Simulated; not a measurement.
# GaCu4: one candidate of a structure search, part 2 of 3

Where does this trial cell of GaCu4 go when cell and atoms are let free?

DFT PBE, scalar-relativistic, plane waves, PAW. Earlier steps stand in the parts before.

### 3 A loose first relaxation

input.yaml

```yaml
crystal:
  lattice:
    - [-2.55616511, 2.55616511, 2.55616511]
    - [2.55616511, -2.55616511, 2.55616511]
    - [2.55616511, 2.55616511, -2.55616511]
  atoms:
    - { symbol: Ga, position: [0.0, 0.0, 0.0] }
    - { symbol: Cu, position: [0.5, 0.5, 0.5] }
    - { symbol: Cu, position: [0.5, 0.0, 0.0] }
    - { symbol: Cu, position: [0.0, 0.0, 0.5] }
    - { symbol: Cu, position: [0.0, 0.5, 0.0] }
basis:
  ecutwfc: 420
kpoints:
  mp_grid: { grid: [6, 6, 6] }
hamiltonian:
  xc: pbe
scf:
  occupations: { method: gaussian, width: 0.1 }
  lower_state_search: "off"
output:
  forces: true
  stress: true
  eigenvalues: true
relax:
  adjacent_minimum: "off"
  f_tol: 0.04
  max_steps: 70
  cell: { stress_tol: 0.4 }
```

Started as:

```bash
$ dft run input.yaml --threads 1 --pin off --max-ram 2048MiB --backend cpu --events-out ev --progress --plain --runs-dir out
```

Standard output:

```text
Warning: RAYON_NUM_THREADS=1 ignored (pool sized by the plan → 1); use --threads N
Engine: dft, aarch64-unknown-linux-gnu
Pseudopotentials: kind: paw
Pseudopotential: Ga, paw, valence charge 13, recommended cutoff 420 eV (normal), Ga.paw
Pseudopotential: Cu, paw, valence charge 19, recommended cutoff 420 eV (normal), Cu.paw
Functional definition: PBE
  parameter kappa = 0.804
  parameter beta = 0.06672455060314922
  exchange = pbe_x(kappa = kappa, mu = beta*pi^2/3)
  correlation = pbe_c(beta = beta)
Crystal: 5 atoms, lattice volume = 66.808 Å³
Basis set: ecut = 420 eV, 1289 PW (Γ), exchange–correlation on 60×60×60 points (8 copies of the dense FFT grid, shifted against one another)
Bands: 54, of which v1, the nominal top of the filled ones, is band 45 counted from 1 (44 counted from 0)
Symmetry: 48 space group operations
Space group: Im-3m (ITA 229), of the structure as read, at distance tolerance 4.1e-5 Å
k-points: 16 of 216
Non-local potential: Ga, projectors of the file, l = 0: 2, l = 1: 2, l = 2: 3, l = 3: 1
Non-local potential: Cu, projectors of the file, l = 0: 3, l = 1: 2, l = 2: 3, l = 3: 1
PAW form: soft (Blöchl's): semilocal exchange-correlation on the pseudo side does not see the compensation charge
PAW one-centre angular grid: Ga, 590 points (default); XC on 64 Gauss nodes
PAW one-centre angular grid: Cu, 590 points (default); XC on 64 Gauss nodes
Initial density: superposition of atomic densities (neutral atoms: chi_scale 0, normalization atom), corrected by the library's trained network
Initial wavefunctions: pseudopotential atomic-orbital guess
Functional: x = pbe(κ = 0.804, μ = 0.2195149727645171), c = pbe(β = 0.06672455060314922)
SCF iter   1: F=—  HF=-30280.678807 eV  |F-HF|=—  |Δ(HF+E_count)|=         —  Δρ=1.44e-3  dr2=7.33e-4  ethr=1.77e-3  ⟨swp⟩=5.2  Hψ=2978  notcnv=0  defer=14
preconditioner: auto → LDOS  [metal: Δε(μ)=0.033 eV  Ē_g=12.053 eV  σ=0.100 eV  W_gap=0.19  n_scr=18 (ndim 8)  ℏωp=34.3 eV  f_vac=0.016  D(μ)=6.35/eV (n_scr^D=78)  β→1.0]
SCF iter   2: F=—  HF=-30280.679060 eV  |F-HF|=—  |Δ(HF+E_count)|=   2.53e-4  Δρ=6.12e-4  dr2=1.09e-4  ethr=8.24e-7  ⟨swp⟩=2.3  Hψ=1786  notcnv=0  defer=15
SCF iter   3: F=—  HF=-30280.679114 eV  |F-HF|=—  |Δ(HF+E_count)|=   5.45e-5  Δρ=7.37e-4  dr2=2.55e-4  ethr=1.23e-7  ⟨swp⟩=2.0  Hψ=1333  notcnv=0  defer=15
SCF iter   4: F=—  HF=-30280.679050 eV  |F-HF|=—  |Δ(HF+E_count)|=   6.44e-5  Δρ=2.07e-4  dr2=3.63e-5  ethr=1.23e-7  ⟨swp⟩=2.0  Hψ=1260  notcnv=0  defer=15
SCF iter   5: F=—  HF=-30280.679040 eV  |F-HF|=—  |Δ(HF+E_count)|=   9.36e-6  Δρ=2.88e-4  dr2=3.58e-5  ethr=4.08e-8  ⟨swp⟩=2.0  Hψ=1265  notcnv=0  defer=15
SCF iter   6: F=—  HF=-30280.679034 eV  |F-HF|=—  |Δ(HF+E_count)|=   6.06e-6  Δρ=7.53e-5  dr2=4.68e-6  ethr=4.02e-8  ⟨swp⟩=2.0  Hψ=1227  notcnv=0  defer=15
SCF iter   7: F=-30280.679032 eV  HF=-30280.679032 eV  |F-HF|=7.63e-9  |Δ(HF+E_count)|=   2.00e-6  Δρ=1.08e-5  dr2=6.01e-8  ethr=1.12e-10  ⟨swp⟩=7.0  Hψ=4233  notcnv=0
SCF 1 converged in 7 iterations: F = -30280.679032 eV  dr2 = 6.01e-8
relax step   1: F+E_penalty+E_count = -30280.67903229 eV  Δ(F+E_penalty+E_count) = +0.000e0 eV  max|allowed force component| = 2.559e-29 eV/Å  Δτ_max = 0.0000 Å  P = +24.400 GPa  Ω = 66.808 Å³  (7 SCF iters, dr2 threshold 1.00e-7 eV, accepted)
Crystal: 5 atoms, lattice volume = 72.683 Å³
Basis set: ecut = 420 eV, 1433 PW (Γ), exchange–correlation on 60×60×60 points (8 copies of the dense FFT grid, shifted against one another)
Initial density: handed on by an earlier stage of this run
Initial wavefunctions: those handed on with the density
iter 1 solved again at ethr=5.80e-4 eV; its pass at ethr=3.10e-3 eV (dr2=5.16e-1 eV) is discarded
SCF iter   1: F=—  HF=-30281.409920 eV  |F-HF|=—  |Δ(HF+E_count)|=         —  Δρ=3.16e-2  dr2=5.18e-1  ethr=5.80e-4  ⟨swp⟩=1.6  Hψ=3818  notcnv=0
preconditioner: auto → LDOS  [metal: Δε(μ)=0.090 eV  Ē_g=11.484 eV  σ=0.100 eV  W_gap=0.46  n_scr=18 (ndim 8)  ℏωp=32.9 eV  f_vac=0.025  D(μ)=5.11/eV (n_scr^D=54)  β→1.0]
SCF iter   2: F=—  HF=-30281.525941 eV  |F-HF|=—  |Δ(HF+E_count)|=   1.16e-1  Δρ=5.26e-2  dr2=1.04e0  ethr=5.80e-4  ⟨swp⟩=2.5  Hψ=1702  notcnv=0  recentre
SCF iter   3: F=—  HF=-30281.326478 eV  |F-HF|=—  |Δ(HF+E_count)|=   1.99e-1  Δρ=1.28e-2  dr2=9.02e-2  ethr=5.80e-4  ⟨swp⟩=2.4  Hψ=1691  notcnv=0  defer=52
SCF iter   4: F=—  HF=-30281.309389 eV  |F-HF|=—  |Δ(HF+E_count)|=   1.71e-2  Δρ=2.34e-3  dr2=5.51e-3  ethr=1.01e-4  ⟨swp⟩=2.0  Hψ=1182  notcnv=0  defer=52
SCF iter   5: F=—  HF=-30281.308791 eV  |F-HF|=—  |Δ(HF+E_count)|=   5.97e-4  Δρ=7.28e-4  dr2=1.83e-4  ethr=6.19e-6  ⟨swp⟩=2.0  Hψ=1261  notcnv=0  defer=52
SCF iter   6: F=—  HF=-30281.308809 eV  |F-HF|=—  |Δ(HF+E_count)|=   1.73e-5  Δρ=3.70e-4  dr2=7.52e-5  ethr=2.06e-7  ⟨swp⟩=2.2  Hψ=1555  notcnv=0  defer=52
SCF iter   7: F=—  HF=-30281.308818 eV  |F-HF|=—  |Δ(HF+E_count)|=   9.62e-6  Δρ=2.05e-4  dr2=2.14e-5  ethr=8.45e-8  ⟨swp⟩=2.0  Hψ=1214  notcnv=0  defer=52
SCF iter   8: F=—  HF=-30281.308819 eV  |F-HF|=—  |Δ(HF+E_count)|=   3.96e-7  Δρ=4.45e-5  dr2=9.95e-7  ethr=2.41e-8  ⟨swp⟩=2.0  Hψ=1264  notcnv=0  defer=52
SCF iter   9: F=-30281.308819 eV  HF=-30281.308819 eV  |F-HF|=5.78e-9  |Δ(HF+E_count)|=   9.33e-8  Δρ=4.14e-6  dr2=9.56e-9  ethr=5.62e-10  ⟨swp⟩=8.9  Hψ=3920  notcnv=0
SCF 2 converged in 9 iterations: F = -30281.308819 eV  dr2 = 9.56e-9
relax step   2: F+E_penalty+E_count = -30281.30881855 eV  Δ(F+E_penalty+E_count) = -6.298e-1 eV  max|allowed force component| = 2.858e-29 eV/Å  Δτ_max = 0.0000 Å  P = +11.121 GPa  Ω = 72.683 Å³  energy of the carried Pulay correction = -3.899e-3 eV  (9 SCF iters, dr2 threshold 5.00e-7 eV, accepted)
Crystal: 5 atoms, lattice volume = 78.452 Å³
Basis set: ecut = 420 eV, 1505 PW (Γ), exchange–correlation on 60×60×60 points (8 copies of the dense FFT grid, shifted against one another)
iter 1 solved again at ethr=5.00e-4 eV; its pass at ethr=3.10e-3 eV (dr2=4.45e-1 eV) is discarded
SCF iter   1: F=—  HF=-30281.627747 eV  |F-HF|=—  |Δ(HF+E_count)|=         —  Δρ=2.83e-2  dr2=4.48e-1  ethr=5.00e-4  ⟨swp⟩=1.9  Hψ=4327  notcnv=0
preconditioner: auto → LDOS  [metal: Δε(μ)=0.063 eV  Ē_g=10.944 eV  σ=0.100 eV  W_gap=0.34  n_scr=18 (ndim 8)  ℏωp=31.7 eV  f_vac=0.039  D(μ)=4.92/eV (n_scr^D=54)  β→1.0]
SCF iter   2: F=—  HF=-30281.777202 eV  |F-HF|=—  |Δ(HF+E_count)|=   1.49e-1  Δρ=5.31e-2  dr2=1.19e0  ethr=5.00e-4  ⟨swp⟩=2.9  Hψ=1767  notcnv=0  recentre
SCF iter   3: F=—  HF=-30281.557905 eV  |F-HF|=—  |Δ(HF+E_count)|=   2.19e-1  Δρ=1.18e-2  dr2=8.36e-2  ethr=5.00e-4  ⟨swp⟩=2.0  Hψ=1716  notcnv=0  defer=50
SCF iter   4: F=—  HF=-30281.542819 eV  |F-HF|=—  |Δ(HF+E_count)|=   1.51e-2  Δρ=2.07e-3  dr2=4.79e-3  ethr=9.39e-5  ⟨swp⟩=2.0  Hψ=1063  notcnv=0  defer=50
SCF iter   5: F=—  HF=-30281.542503 eV  |F-HF|=—  |Δ(HF+E_count)|=   3.16e-4  Δρ=5.33e-4  dr2=1.10e-4  ethr=5.38e-6  ⟨swp⟩=2.0  Hψ=1191  notcnv=0  defer=50
SCF iter   6: F=—  HF=-30281.542555 eV  |F-HF|=—  |Δ(HF+E_count)|=   5.18e-5  Δρ=3.55e-4  dr2=4.84e-5  ethr=1.23e-7  ⟨swp⟩=3.0  Hψ=1710  notcnv=0  defer=50
SCF iter   7: F=—  HF=-30281.542513 eV  |F-HF|=—  |Δ(HF+E_count)|=   4.22e-5  Δρ=1.35e-4  dr2=9.18e-6  ethr=5.43e-8  ⟨swp⟩=3.0  Hψ=1335  notcnv=0  defer=50
SCF iter   8: F=—  HF=-30281.542515 eV  |F-HF|=—  |Δ(HF+E_count)|=   1.77e-6  Δρ=3.34e-5  dr2=6.90e-7  ethr=1.03e-8  ⟨swp⟩=2.0  Hψ=1286  notcnv=0  defer=50
SCF iter   9: F=-30281.542514 eV  HF=-30281.542514 eV  |F-HF|=6.21e-9  |Δ(HF+E_count)|=   6.64e-8  Δρ=4.29e-6  dr2=1.47e-8  ethr=5.62e-10  ⟨swp⟩=9.2  Hψ=3950  notcnv=0
SCF 3 converged in 9 iterations: F = -30281.542514 eV  dr2 = 1.47e-8
relax step   3: F+E_penalty+E_count = -30281.54251444 eV  Δ(F+E_penalty+E_count) = -2.337e-1 eV  max|allowed force component| = 2.966e-29 eV/Å  Δτ_max = 0.0000 Å  P = +2.625 GPa  Ω = 78.452 Å³  energy of the carried Pulay correction = -7.423e-3 eV  (9 SCF iters, dr2 threshold 5.00e-7 eV, accepted)
Crystal: 5 atoms, lattice volume = 81.089 Å³
Basis set: ecut = 420 eV, 1553 PW (Γ), exchange–correlation on 60×60×60 points (8 copies of the dense FFT grid, shifted against one another)
iter 1 solved again at ethr=8.98e-5 eV; its pass at ethr=3.10e-3 eV (dr2=7.99e-2 eV) is discarded
SCF iter   1: F=—  HF=-30281.573807 eV  |F-HF|=—  |Δ(HF+E_count)|=         —  Δρ=1.18e-2  dr2=8.15e-2  ethr=8.98e-5  ⟨swp⟩=2.0  Hψ=4164  notcnv=0
preconditioner: auto → LDOS  [metal: Δε(μ)=0.084 eV  Ē_g=10.651 eV  σ=0.100 eV  W_gap=0.42  n_scr=18 (ndim 8)  ℏωp=31.1 eV  f_vac=0.047  D(μ)=5.13/eV (n_scr^D=54)  β→1.0]
SCF iter   2: F=—  HF=-30281.589613 eV  |F-HF|=—  |Δ(HF+E_count)|=   1.58e-2  Δρ=1.88e-2  dr2=1.51e-1  ethr=8.98e-5  ⟨swp⟩=2.0  Hψ=1666  notcnv=0
SCF iter   3: F=—  HF=-30281.562477 eV  |F-HF|=—  |Δ(HF+E_count)|=   2.71e-2  Δρ=6.56e-3  dr2=1.82e-2  ethr=8.98e-5  ⟨swp⟩=2.0  Hψ=1303  notcnv=0  defer=4
SCF iter   4: F=—  HF=-30281.558976 eV  |F-HF|=—  |Δ(HF+E_count)|=   3.50e-3  Δρ=6.85e-4  dr2=6.23e-4  ethr=2.04e-5  ⟨swp⟩=2.0  Hψ=1183  notcnv=0  defer=4
SCF iter   5: F=—  HF=-30281.559017 eV  |F-HF|=—  |Δ(HF+E_count)|=   4.12e-5  Δρ=5.43e-4  dr2=1.12e-4  ethr=7.00e-7  ⟨swp⟩=2.8  Hψ=1360  notcnv=0  defer=4
SCF iter   6: F=—  HF=-30281.558900 eV  |F-HF|=—  |Δ(HF+E_count)|=   1.17e-4  Δρ=1.93e-4  dr2=2.38e-5  ethr=1.26e-7  ⟨swp⟩=3.0  Hψ=1444  notcnv=0  defer=4
SCF iter   7: F=—  HF=-30281.558901 eV  |F-HF|=—  |Δ(HF+E_count)|=   1.79e-6  Δρ=5.78e-5  dr2=2.49e-6  ethr=2.68e-8  ⟨swp⟩=2.0  Hψ=1286  notcnv=0  defer=4
SCF iter   8: F=-30281.558902 eV  HF=-30281.558902 eV  |F-HF|=1.42e-8  |Δ(HF+E_count)|=   6.54e-7  Δρ=6.35e-6  dr2=3.04e-8  ethr=5.62e-10  ⟨swp⟩=9.2  Hψ=4271  notcnv=0
SCF 4 converged in 8 iterations: F = -30281.558902 eV  dr2 = 3.04e-8
relax step   4: F+E_penalty+E_count = -30281.55890205 eV  Δ(F+E_penalty+E_count) = -1.639e-2 eV  max|allowed force component| = 2.625e-29 eV/Å  Δτ_max = 0.0000 Å  P = -0.387 GPa  Ω = 81.089 Å³  energy of the carried Pulay correction = -8.942e-3 eV  (8 SCF iters, dr2 threshold 5.00e-7 eV, accepted)
Basis set: ecut = 420 eV, 1553 PW (Γ), exchange–correlation on 64×64×64 points (8 copies of the dense FFT grid, shifted against one another)
Initial wavefunctions: pseudopotential atomic-orbital guess (no wavefunctions were taken with the density)
iter 1 solved again at ethr=5.33e-7 eV; its pass at ethr=3.10e-3 eV (dr2=4.75e-4 eV) is discarded
SCF iter   1: F=—  HF=-30281.503776 eV  |F-HF|=—  |Δ(HF+E_count)|=         —  Δρ=3.61e-3  dr2=4.68e-4  ethr=5.33e-7  ⟨swp⟩=2.9  Hψ=4955  notcnv=0
preconditioner: auto → LDOS  [metal: Δε(μ)=0.074 eV  Ē_g=10.602 eV  σ=0.100 eV  W_gap=0.38  n_scr=18 (ndim 8)  ℏωp=31.1 eV  f_vac=0.043  D(μ)=5.52/eV (n_scr^D=54)  β→1.0]
SCF iter   2: F=—  HF=-30281.575437 eV  |F-HF|=—  |Δ(HF+E_count)|=   7.17e-2  Δρ=3.79e-3  dr2=7.02e-3  ethr=5.26e-7  ⟨swp⟩=2.6  Hψ=1637  notcnv=0  recentre
SCF iter   3: F=—  HF=-30281.559587 eV  |F-HF|=—  |Δ(HF+E_count)|=   1.58e-2  Δρ=1.71e-3  dr2=7.90e-5  ethr=5.26e-7  ⟨swp⟩=2.0  Hψ=1584  notcnv=0
SCF iter   4: F=—  HF=-30281.573991 eV  |F-HF|=—  |Δ(HF+E_count)|=   1.44e-2  Δρ=3.23e-4  dr2=6.57e-5  ethr=8.88e-8  ⟨swp⟩=2.0  Hψ=1519  notcnv=0
SCF iter   5: F=—  HF=-30281.573957 eV  |F-HF|=—  |Δ(HF+E_count)|=   3.31e-5  Δρ=1.54e-4  dr2=1.89e-5  ethr=7.38e-8  ⟨swp⟩=3.0  Hψ=1301  notcnv=0
SCF iter   6: F=—  HF=-30281.573967 eV  |F-HF|=—  |Δ(HF+E_count)|=   9.21e-6  Δρ=8.17e-5  dr2=3.42e-6  ethr=2.12e-8  ⟨swp⟩=2.0  Hψ=1155  notcnv=0
SCF iter   7: F=—  HF=-30281.573960 eV  |F-HF|=—  |Δ(HF+E_count)|=   6.28e-6  Δρ=3.22e-5  dr2=3.79e-7  ethr=3.85e-9  ⟨swp⟩=2.6  Hψ=1255  notcnv=0
SCF iter   8: F=—  HF=-30281.573963 eV  |F-HF|=—  |Δ(HF+E_count)|=   2.69e-6  Δρ=4.01e-6  dr2=1.27e-8  ethr=4.26e-10  ⟨swp⟩=2.1  Hψ=1279  notcnv=0
SCF iter   9: F=-30281.573963 eV  HF=-30281.573963 eV  |F-HF|=5.89e-10  |Δ(HF+E_count)|=   2.51e-8  Δρ=1.31e-6  dr2=1.53e-9  ethr=3.60e-12  ⟨swp⟩=4.1  Hψ=3079  notcnv=0
SCF 5 converged in 9 iterations: F = -30281.573963 eV  dr2 = 1.53e-9
relax step   5: F+E_penalty+E_count = -30281.57396305 eV  Δ(F+E_penalty+E_count) = -1.506e-2 eV  max|allowed force component| = 2.288e-29 eV/Å  Δτ_max = 0.0000 Å  P = +0.019 GPa  Ω = 81.089 Å³  stress off target by 1.90e-2 GPa  SCF on the basis re-selected at this cell (its energy is not comparable with the rows above)  (9 SCF iters)
basis re-selected at this cell: Δ(F+E_penalty+E_count) = -1.506e-2 eV, ΔP = +0.406 GPa vs the last step (what re-selecting the basis moved, of the pressure what is left beyond the Pulay correction that the steps carried, after the strain that the cell walked since its last selection, with what the two solves' SCF thresholds leave and, on support functions, any second-order correction that the steps lacked; it is no measure of the basis error at this ecutwfc). The dense FFT grid was sized anew with the basis: this SCF ran on 32×32×32 points, the steps before it on 30×30×30, so part of this shift can come from that change (see relax.cell in the input reference). This SCF's stress stands 1.90e-2 GPa from its target on what of the cell is left free (relax.cell.stress_tol is 4.00e-1 GPa) and its largest allowed force component is 2.29e-29 eV/Å (relax.f_tol is 4.00e-2 eV/Å): within both
SCF converged after 9 iterations
Free energy (F): -30281.573963 eV
Harris-Foulkes:  -30281.573963 eV  (|F-HF|=5.89e-10)
Internal energy: -30281.546074 eV  (E = F + TS)
E sigma→0 (E₀):  -30281.560019 eV
Entropy (-TS):   -0.027889 eV (-5.578 meV/atom)
Fermi energy:    10.879326 eV
--- Per-component energies (eV) ---
  E_band       = -1871.446210
  E_kinetic    = 1314.357207
  E_local      = -21253.493070  (includes V_loc(G=0)·N_el)
  E_nonlocal   = 1995.260610
  E_hartree    = 9412.212411
  E_xc         = -423.296753
  E_vxc        = -514.631525  (∫ρ·V_xc dr)
  E_paw        = -8650.199893  (= ΣΔE_a)
  E_vpaw       = -2237.358886  (= ΣTr[D̂ρ^β])
  E_aug_tail   = 0.001017  (compensation charges beyond the density's cutoff)
  E_ewald      = -12676.387603
  E_smearing   = -0.027889  (= −TS)
  E_closure    = 0.000000  (closes the sum)
  Σ components = -30281.573963   (vs F -30281.573963, Δ=0.00e0)
--- Forces (eV/Å), atoms counted from 1 ---
  atom   1  Ga     0.00000000    -0.00000000     0.00000000
  atom   2  Cu     0.00000000     0.00000000    -0.00000000
  atom   3  Cu     0.00000000    -0.00000000    -0.00000000
  atom   4  Cu     0.00000000     0.00000000    -0.00000000
  atom   5  Cu     0.00000000    -0.00000000     0.00000000
  max |Σ_I F_I| component: 1.19e-28 eV/Å
--- Stress (GPa, compression-positive) ---
        0.019039       0.000000      -0.000000
        0.000000       0.019039       0.000000
        0.000000      -0.000000       0.019039
  P = ⅓ Tr σ = 0.0190 GPa (0.190 kbar)
--- Band table (eV; the first three rows and the last of 16) ---
  k-point 0: bands = ["-101.3466", "-101.3431", "-101.3431", "-101.3431", "-58.8882", "-58.8882", "-58.8882", "-58.8672", "-58.6597", "-58.6597", "-58.6597", "-58.6435", "-58.6435", "-58.6435", "-58.6323", "-58.6323", "-3.5963", "-3.5963", "-3.5963", "-3.4855", "-3.4855", "1.6455", "6.7965", "7.4887", "7.4887", "7.7842", "7.7842", "7.8768", "7.8768", "7.8768", "8.6054", "8.6054", "8.6054", "8.8095", "8.8095", "8.8095", "9.1194", "9.1194", "9.1194", "9.4356", "9.4356", "9.4356", "10.3981", "10.3981", "10.3981", "14.1264", "14.1264", "14.1264", "14.6421", "15.2668", "15.2668", "15.2668", "18.5716", "18.5716"]
  k-point 1: bands = ["-101.3465", "-101.3434", "-101.3431", "-101.3431", "-58.8882", "-58.8881", "-58.8868", "-58.8686", "-58.6589", "-58.6589", "-58.6578", "-58.6444", "-58.6444", "-58.6428", "-58.6341", "-58.6331", "-3.5955", "-3.5902", "-3.5842", "-3.4840", "-3.4836", "1.8792", "6.8514", "7.4986", "7.4986", "7.7205", "7.7961", "7.8421", "7.8491", "7.9574", "8.3769", "8.4185", "8.5903", "8.6535", "8.7650", "8.8089", "9.0464", "9.0856", "9.0938", "9.1422", "9.2584", "9.3145", "9.8171", "10.6908", "10.7741", "12.9251", "13.2443", "14.2534", "15.3735", "15.9984", "16.6604", "16.7811", "19.2344", "19.8193"]
  k-point 2: bands = ["-101.3458", "-101.3441", "-101.3432", "-101.3432", "-58.8881", "-58.8880", "-58.8829", "-58.8723", "-58.6571", "-58.6570", "-58.6528", "-58.6466", "-58.6465", "-58.6408", "-58.6391", "-58.6352", "-3.5940", "-3.5782", "-3.5597", "-3.4811", "-3.4800", "2.4968", "6.3373", "7.4207", "7.4427", "7.5242", "7.7300", "7.9844", "8.0351", "8.0940", "8.1847", "8.3572", "8.3681", "8.5413", "8.7469", "8.7470", "8.8234", "8.8338", "8.9585", "9.0183", "9.0692", "9.0751", "9.0757", "10.9416", "11.1939", "12.0609", "12.5517", "14.8820", "16.5072", "17.9735", "18.4636", "18.6478", "19.2574", "19.5498"]
  k-point 15: bands = ["-101.3449", "-101.3449", "-101.3449", "-101.3415", "-58.8984", "-58.8780", "-58.8780", "-58.8780", "-58.6619", "-58.6619", "-58.6493", "-58.6493", "-58.6493", "-58.6342", "-58.6342", "-58.6342", "-3.5439", "-3.5439", "-3.5439", "-3.4755", "-3.4755", "4.2720", "5.9352", "5.9352", "5.9352", "7.7927", "7.7927", "7.7927", "7.8520", "7.8520", "7.8520", "8.4974", "8.4974", "8.4974", "8.7569", "8.7569", "8.7569", "8.8685", "9.1810", "9.1810", "9.4753", "9.4753", "10.0800", "10.0800", "10.6657", "10.6657", "10.6657", "17.2975", "17.2975", "17.2975", "20.2548", "20.2548", "20.2548", "20.7697"]
--- Relaxed structure (4 steps of the walk, 4 accepted, 1 SCFs on fresh bases) ---
  F+E_penalty+E_count = -30281.57396305 eV   max|allowed force component| = 2.288e-29 eV/Å   (the final SCF, on the basis selected at the relaxed cell)
  cell:  # Å, volume = 81.0887 Å³
    - [-2.7266757711956346, 2.7266757711956346, 2.7266757711956346]
    - [2.7266757711956346, -2.7266757711956346, 2.7266757711956346]
    - [2.7266757711956346, 2.7266757711956346, -2.7266757711956346]
  atoms:
    - { symbol: Ga, position: [-2.2760319162928528e-36, -1.5696771839763198e-37, -1.177257887766684e-36] }
    - { symbol: Cu, position: [0.5, 0.5, 0.5] }
    - { symbol: Cu, position: [0.5, 0.0, 0.0] }
    - { symbol: Cu, position: [0.0, 0.0, 0.5] }
    - { symbol: Cu, position: [0.0, 0.5, 0.0] }
```

It took 23 s on 1 thread of Arm Neoverse V1, shared host; peak memory 0.38 GiB.

The steps of the relaxation:

| step | E - E(step 1) (eV/cell) | largest force component (eV/Å) | pressure (GPa) | volume (Å³) |
| --- | --- | --- | --- | --- |
| 1 | 0.0000 | 0.0000 | 24.40 | 66.81 |
| 2 | -0.6298 | 0.0000 | 11.12 | 72.68 |
| 3 | -0.8635 | 0.0000 | 2.62 | 78.45 |
| 4 | -0.8799 | 0.0000 | -0.39 | 81.09 |
| 5 | -0.8949 | 0.0000 | 0.02 | 81.09 |

Step 1 is the start. Step 5 repeats the geometry before it on a plane-wave basis chosen anew for that cell, so its energy need not be comparable with the rows above.

Lengths and angles in the start's conventional setting:

|  | before | after | change |
| --- | --- | --- | --- |
| a (Å) | 5.112 | 5.453 | +6.7 % |
| b (Å) | 5.112 | 5.453 | +6.7 % |
| c (Å) | 5.112 | 5.453 | +6.7 % |
| volume (Å³/atom) | 13.36 | 16.22 | +21.4 % |
| shortest distance (Å) | 2.214 | 2.361 | +6.7 % |
| space group (0.01 Å) | Im-3m | Im-3m | same |

The run keeps the 48 symmetry operations of the start, so it could not have lowered the symmetry.

(Part 2 of 3 ends here.)
